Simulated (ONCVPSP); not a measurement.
**An ONCV potential for Cl, from input to tests**

Do these settings give a usable potential? It is generated, then checked for transferability, scattering, ghosts and hardness.

The numbers are computed with ONCVPSP 4.0.1.1 (patched build) (PBE, scalar-relativistic, spin-unpolarised reference atom).

## 1. Settings

Typed settings, in words:

* element: chlorine (Cl, Z = 17)
* type: optimised norm-conserving Vanderbilt (ONCV)
* frozen core: [Ne]
* valence charge: 7
* reference configuration: 3s2 3p3.5 (charge +1.5)
* partial waves: 3s: rc 1.30 bohr, ncon 3, nbas 7, qcut 4.7 1/bohr, 2 projectors, debl 1.4 Ha; 3p: rc 0.95 bohr, ncon 3, nbas 7, qcut 9.3 1/bohr, 2 projectors, debl 1.2 Ha; d scattering state at 0.28 Ha: rc 1.25 bohr, ncon 4, nbas 7, qcut 6.8 1/bohr, 2 projectors, debl 0.9 Ha
* local potential: polynomial inside 0.85 bohr (lpopt 4, dvloc0 1 Ha)
* core correction: not asked for

## 2. Generating the potential

Cl.dat

```
# ATOM AND REFERENCE CONFIGURATION
# atsym  z   nc   nv     iexc    psfile
  Cl 17.00    3    2        4      upf
#
#   n    l    f
    1    0    2.00
    2    0    2.00
    2    1    6.00
    3    0    2.00
    3    1    3.50
#
# PSEUDOPOTENTIAL AND OPTIMIZATION
# lmax
    2
#
#   l,   rc,      ep,       ncon, nbas, qcut
    0    1.30    0.00    3    7    4.70
    1    0.95    0.00    3    7    9.30
    2    1.25    0.28    4    7    6.80
#
# LOCAL POTENTIAL
# lloc, lpopt,  rc(5),   dvloc0
    4    4    0.85    1.00
#
# VANDERBILT-KLEINMAN-BYLANDER PROJECTORs
# l, nproj, debl
    0    2    1.40
    1    2    1.20
    2    2    0.90
#
# MODEL CORE CHARGE
# icmod, fcfact, rcfact
    0    0.00    0.00
#
# LOG DERIVATIVE ANALYSIS
# epsh1, epsh2, depsh
   -3.00    5.00    0.02
#
# OUTPUT GRID
# rlmax, drl
    6.00    0.01
#
# TEST CONFIGURATIONS
# ncnf
    4
# nvcnf
#   n    l    f
    2
    3    0    2.00
    3    1    5.00
#
    2
    3    0    2.00
    3    1    4.00
#
    2
    3    0    2.00
    3    1    3.00
#
    2
    3    0    2.00
    3    1    4.50
#
```

Started as:

```console
oncvpsp.x < Cl.dat > Cl.out
```

Output in Cl.out (without the consistency checks and plot data):

```text
ONCVPSP  (Optimized Norm-Conservinng Vanderbilt PSeudopotential)
scalar-relativistic version 4.0.1.1, modified

#   n    l    f        energy (Ha)
    1    0    2.00    -1.0186563E+02
    2    0    2.00    -1.0025063E+01
    2    1    6.00    -7.7829037E+00
    3    0    2.00    -1.4092955E+00
    3    1    3.50    -9.3327758E-01

Reference configufation results
  iterations    21
  all-electron total energy (Ha)   -4.60512154D+02

Begin loop to  construct optimized pseudo wave functions
and semi-local pseudopoentials for all angular momenta

WARNING wellstate: negative energy specified for n= 4 l=  0
WARNING scattering state with energy  0.25000000
WARNING will be used for the first projector

   Wellstate for l =  0  n =  5
     eigenvalue =   0.2500
     asymptotic potential =   0.7500
     half-point radius =  6.1542

Calculating optimized projector #   1

 for l=   0

    Fraction of norm inside rc  0.419442
    Optimizing pswf for qcut=   4.71 a_B^-1,  ecut=  11.10 Ha
    Residual kinetic energy error=  5.51D-03 Ha

    Energy error per electron        Cutoff
         Ha          eV             Ha
         0.01000     0.27211        9.82
         0.00100     0.02721       40.65
         0.00010     0.00272       84.47

Calculating optimized projector #   2

 for l=   0

    Fraction of norm inside rc  0.045946
    Optimizing pswf for qcut=   4.71 a_B^-1,  ecut=  11.10 Ha
    Residual kinetic energy error=  1.89D-03 Ha

    Energy error per electron        Cutoff
         Ha          eV             Ha
         0.01000     0.27211        7.61
         0.00100     0.02721       12.40
         0.00010     0.00272       45.36
         0.00001     0.00027      119.64

   Wellstate for l =  1  n =  4
     eigenvalue =   0.2667
     asymptotic potential =   0.7667
     half-point radius =  3.0282

Calculating optimized projector #   1

 for l=   1

    Fraction of norm inside rc  0.112733
    Optimizing pswf for qcut=   9.28 a_B^-1,  ecut=  43.10 Ha
    Residual kinetic energy error=  1.56D-03 Ha

    Energy error per electron        Cutoff
         Ha          eV             Ha
         0.01000     0.27211       27.21
         0.00100     0.02721       64.97
         0.00010     0.00272      234.91

Calculating optimized projector #   2

 for l=   1

    Fraction of norm inside rc  0.043946
    Optimizing pswf for qcut=   9.28 a_B^-1,  ecut=  43.10 Ha
    Residual kinetic energy error=  1.32D-03 Ha

    Energy error per electron        Cutoff
         Ha          eV             Ha
         0.01000     0.27211        5.93
         0.00100     0.02721       54.44
         0.00010     0.00272      255.47

WARNING wellstate: moderately localized bound state found for n= 3 l=  2
WARNING scattering state with energy  0.05000000
WARNING will be used for the first projector

   Wellstate for l =  2  n =  4
     eigenvalue =   0.0500
     asymptotic potential =   0.5500
     half-point radius =  7.2095

   Wellstate for l =  2  n =  4
     eigenvalue =   0.9500
     asymptotic potential =   1.4500
     half-point radius =  2.8726

Calculating optimized projector #   1

 for l=   2

    Fraction of norm inside rc  0.078595
    Optimizing pswf for qcut=   6.78 a_B^-1,  ecut=  23.01 Ha
    Residual kinetic energy error=  3.16D-03 Ha

    Energy error per electron        Cutoff
         Ha          eV             Ha
         0.01000     0.27211       17.95
         0.00100     0.02721       41.45
         0.00010     0.00272       99.75
         0.00001     0.00027      116.58

Calculating optimized projector #   2

 for l=   2

    Fraction of norm inside rc  0.157928
    Optimizing pswf for qcut=   6.78 a_B^-1,  ecut=  23.01 Ha
    Residual kinetic energy error=  1.10D-02 Ha

    Energy error per electron        Cutoff
         Ha          eV             Ha
         0.01000     0.27211       23.26
         0.00100     0.02721       42.34
         0.00010     0.00272      134.53
         0.00001     0.00027      158.29

Construct Vanderbilt / Kleinmman-Bylander projectors

B matrix Hermiticity error, ll=   0
   1   2   -7.5272E-05

  Orthonormal projector coefficients  1.0500E+01  1.8426E+00

B matrix Hermiticity error, ll=   1
   1   2    5.0102E-05

  Orthonormal projector coefficients -3.1474E+01  4.1967E+00

B matrix Hermiticity error, ll=   2
   1   2   -2.4329E-05

  Orthonormal projector coefficients -3.9300E+01 -2.7756E+00

Pseudoatom total energy  -14.014724

Diagnostic tests using Vanderbilt-Kleinman-Bylander pseudopotentials
  1 or more projectors used as specified by nproj input data

   l    rcore       rmatch      e in        delta e   norm test  slope test

   0   1.3070993   1.3467857  -1.4092955   0.0001053   1.0000645   1.0008607
   0   1.3070993   1.3467857   0.2500000   0.0002881   1.0002126   1.0002126

   1   0.9519532   0.9808566  -0.9332776  -0.0001548   0.9998930   1.0004295
   1   0.9519532   0.9808566   0.2667224  -0.0022192   1.0005121   1.0005121

   2   1.2534953   1.2915542   0.0500000   0.0000206   1.0000994   1.0000994
   2   1.2534953   1.2915542   0.9500000   0.0000190   1.0001488   1.0001488

 Testing for bound ghosts
   n   l    E NL Schr. Eq   E Basis Diag.   E Cutoff

   1   0       -1.409190       -1.405042    109.33

       1                       -6.114851    241.76  WARNING - GHOST(-)
   2   1       -0.933432       -0.808004    241.76

   3   2       -0.318082       -0.214411    163.36

 Testing for highly-localized positive-energy ghosts
       l    <radius>/rc     E Basis Diag.   E Cutoff

       0        0.720263        6.157636    109.33  WARNING - GHOST(+)

Test configuration 0

   n   l     f        eae           eps        diff
   1   0  2.0000 -101.86562716
   2   0  2.0000  -10.02506292
   2   1  6.0000   -7.78290369
   3   0  2.0000   -1.40929550   -1.40919022    1.05D-04
   3   1  3.5000   -0.93327758   -0.93343237   -1.55D-04

    Total energies and differences
      AE_ref= -4.60512154D+02  AE_tst= -4.60512154D+02  dif=  0.00D+00
      PS_ref= -1.40147239D+01  PS_tst= -1.40147239D+01  dif=  3.55D-15
      PSP excitation error= -3.55D-15

Test configuration 1

   n   l     f        eae           eps        diff
   1   0  2.0000 -101.10868280
   2   0  2.0000   -9.28644538
   2   1  6.0000   -7.04225176
   3   0  2.0000   -0.76041725   -0.76018841    2.29D-04
   3   1  5.0000   -0.31586689   -0.31596528   -9.84D-05

    Total energies and differences
      AE_ref= -4.60512154D+02  AE_tst= -4.61433302D+02  dif= -9.21D-01
      PS_ref= -1.40147239D+01  PS_tst= -1.49361967D+01  dif= -9.21D-01
      PSP excitation error=  3.24D-04

Test configuration 2

   n   l     f        eae           eps        diff
   1   0  2.0000 -101.58997250
   2   0  2.0000   -9.75782389
   2   1  6.0000   -7.51474620
   3   0  2.0000   -1.17943899   -1.17933437    1.05D-04
   3   1  4.0000   -0.71388463   -0.71407816   -1.94D-04

    Total energies and differences
      AE_ref= -4.60512154D+02  AE_tst= -4.60923400D+02  dif= -4.11D-01
      PS_ref= -1.40147239D+01  PS_tst= -1.44260930D+01  dif= -4.11D-01
      PSP excitation error=  1.23D-04

Test configuration 3

   n   l     f        eae           eps        diff
   1   0  2.0000 -102.16287788
   2   0  2.0000  -10.31132582
   2   1  6.0000   -8.07035097
   3   0  2.0000   -1.65066312   -1.65046609    1.97D-04
   3   1  3.0000   -1.16439521   -1.16439378    1.43D-06

    Total energies and differences
      AE_ref= -4.60512154D+02  AE_tst= -4.59988241D+02  dif=  5.24D-01
      PS_ref= -1.40147239D+01  PS_tst= -1.34907274D+01  dif=  5.24D-01
      PSP excitation error= -8.37D-05

Test configuration 4

   n   l     f        eae           eps        diff
   1   0  2.0000 -101.33708112
   2   0  2.0000   -9.51096942
   2   1  6.0000   -7.26722044
   3   0  2.0000   -0.96249087   -0.96233477    1.56D-04
   3   1  4.5000   -0.50749013   -0.50765247   -1.62D-04

    Total energies and differences
      AE_ref= -4.60512154D+02  AE_tst= -4.61228144D+02  dif= -7.16D-01
      PS_ref= -1.40147239D+01  PS_tst= -1.47309543D+01  dif= -7.16D-01
      PSP excitation error=  2.39D-04
```

It took 4.2 s on 1 thread of Neoverse-N1, shared host.

The projector energies used in the s channel were -1.409, 0.250 Ha; the program set a typed value aside. The projector energies used in the d channel were 0.050, 0.950 Ha; the program set a typed value aside.

All-electron and pseudo partial waves u(r) = r·R(r), from the program's wave files:

```
r (bohr)    3s AE   3s PS    3p AE   3p PS
   0.065   0.2201  0.0320  -0.1209  0.0076
   0.130  -0.0432  0.0647  -0.2849  0.0299
   0.195  -0.3006  0.0990  -0.3804  0.0653
   0.260  -0.4358  0.1362  -0.3959  0.1103
   0.325  -0.4495  0.1779  -0.3473  0.1595
   0.390  -0.3741  0.2254  -0.2560  0.2089
   0.455  -0.2434  0.2790  -0.1401  0.2567
   0.520  -0.0849  0.3379  -0.0133  0.3043
   0.585   0.0817  0.4006   0.1145  0.3527
   0.650   0.2429  0.4651   0.2369  0.4018
   0.715   0.3907  0.5298   0.3498  0.4506
   0.780   0.5207  0.5935   0.4510  0.5003
   0.845   0.6310  0.6559   0.5397  0.5548
   0.910   0.7215  0.7165   0.6155  0.6168
   0.975   0.7930  0.7741   0.6789  0.6790
   1.040   0.8464  0.8262   0.7301  0.7302
   1.105   0.8833  0.8692   0.7699  0.7700
   1.170   0.9057  0.8993   0.7992  0.7992
   1.235   0.9153  0.9140   0.8190  0.8190
   1.300   0.9140  0.9140   0.8303  0.8303
   1.365   0.9036  0.9036   0.8342  0.8341
   1.430   0.8858  0.8858   0.8316  0.8315
   1.495   0.8620  0.8619   0.8234  0.8234
   1.560   0.8335  0.8335   0.8107  0.8106
   1.625   0.8016  0.8015   0.7941  0.7940
   1.690   0.7671  0.7671   0.7744  0.7743
```

## 3. The configuration tests of the same run

Energies count from the reference configuration 3s2 3p3.5; the error is all-electron less pseudo.

| valence configuration | charge | ΔE all-electron (eV) | error AE − PS (meV) |
| --- | --- | --- | --- |
| 3s2 3p5 | 0 | -25.066 | +8.8 |
| 3s2 3p4 | +1 | -11.191 | +3.3 |
| 3s2 3p3 | +2 | 14.256 | -2.3 |
| 3s2 3p4.5 | +0.5 | -19.483 | +6.5 |

## 4. Does it scatter like the atom?

Taken from the files of the generation run. The phase is arctan(r·R′/R) of the radial function R, unwrapped, with energies in Ha. A pole is an energy at which the radial function vanishes at the test radius. The pseudo phase is shifted by a multiple of π to meet the all-electron one at the reference energy. Levels narrower than the energy grid can be missing from the poles. The last column is the largest difference on the grid between −0.5 and +0.5 Ha.

```tsv
channel	radius (bohr)	reference (Ha)	poles AE	poles PS	window around the reference with phases within 0.05 rad (Ha)	largest difference near zero (rad)
s	1.32	-1.41	2.48	2.45	below 4.6	0.000
p	0.96	-0.93	none	none	the whole range	0.001
d	1.27	0.05	3.20	3.19	the whole range	0.000
```

Phases (rad) along the scan:

```
E (Ha)    p AE    p PS    s AE    s PS
 -2.98   0.919   0.922   0.446   0.444
 -2.54   0.833   0.835   0.082   0.081
 -2.10   0.727   0.728  -0.349  -0.349
 -1.66   0.595   0.595  -0.720  -0.719
 -1.22   0.432   0.432  -0.976  -0.975
 -0.78   0.234   0.233  -1.144  -1.144
 -0.34   0.008   0.007  -1.259  -1.259
  0.10  -0.228  -0.230  -1.342  -1.341
  0.54  -0.452  -0.453  -1.404  -1.404
  0.98  -0.644  -0.645  -1.453  -1.453
  1.42  -0.803  -0.803  -1.494  -1.494
  1.86  -0.929  -0.929  -1.528  -1.529
  2.30  -1.030  -1.029  -1.559  -1.561
  2.74  -1.111  -1.109  -1.588  -1.590
  3.18  -1.177  -1.175  -1.615  -1.620
  3.62  -1.232  -1.229  -1.642  -1.652
  4.06  -1.278  -1.274  -1.669  -1.689
  4.50  -1.317  -1.312  -1.699  -1.739
  4.94  -1.350  -1.344  -1.731  -1.831
```

## 5. Convergence and ghost test

Read off the output, the cutoffs (Ha) at which the residual kinetic energy of the hardest occupied pseudo-wave falls to 1 and 0.1 mHa per electron: 65 Ha and 235 Ha.

The program's own ghost test: GHOST(-) flagged for p at -166.4 eV; GHOST(+) flagged for s at 167.6 eV.

Cutoff (Ha) at which the first wave of each channel reaches a given error (Ha per electron):

```
  error     s      p     d
1.0e-02   9.8   27.2  18.0
3.2e-03  13.4   37.4  22.9
1.0e-03  40.7   65.0  41.5
3.2e-04  73.0  169.6  85.4
1.0e-04  84.5  234.9  99.7
```

## 6. Summary of results

| quantity | value |
| --- | --- |
| cutoffs for 1 and 0.1 mHa per electron, occupied waves | 65 Ha and 235 Ha |
| bound ghosts | p at -166.39 eV |
| GHOST(+) flags | s at 168 eV |
| largest test error (AE − PS) | +8.8 meV, for 3s2 3p5 |
| largest phase difference near zero energy, channels read | 0.001 rad |
| projector energies reset by the program | s: -1.409, 0.250 Ha; d: 0.050, 0.950 Ha |

In words: It has a bound ghost (p), a state that the atom doesn't have, and that rules the file out. By total energies transferability is good: the largest error is 8.8 meV on 25.1 eV, for 3s2 3p5. Atomic tests can pass in spite of a ghost, since they solve only for the levels asked. It counts as hard, with 65 Ha needed at the looser tolerance. The tighter tolerance needs 235 Ha, and converged work needs a cutoff nearer that. At the looser tolerance the 3p wave is the slowest; 3s needs 41 Ha. Near zero energy the phases of the channels with partial waves agree within 0.001 rad. The program also flags highly localised states, GHOST(+) (s). These are tests on the free atom; a crystal test is still owed.
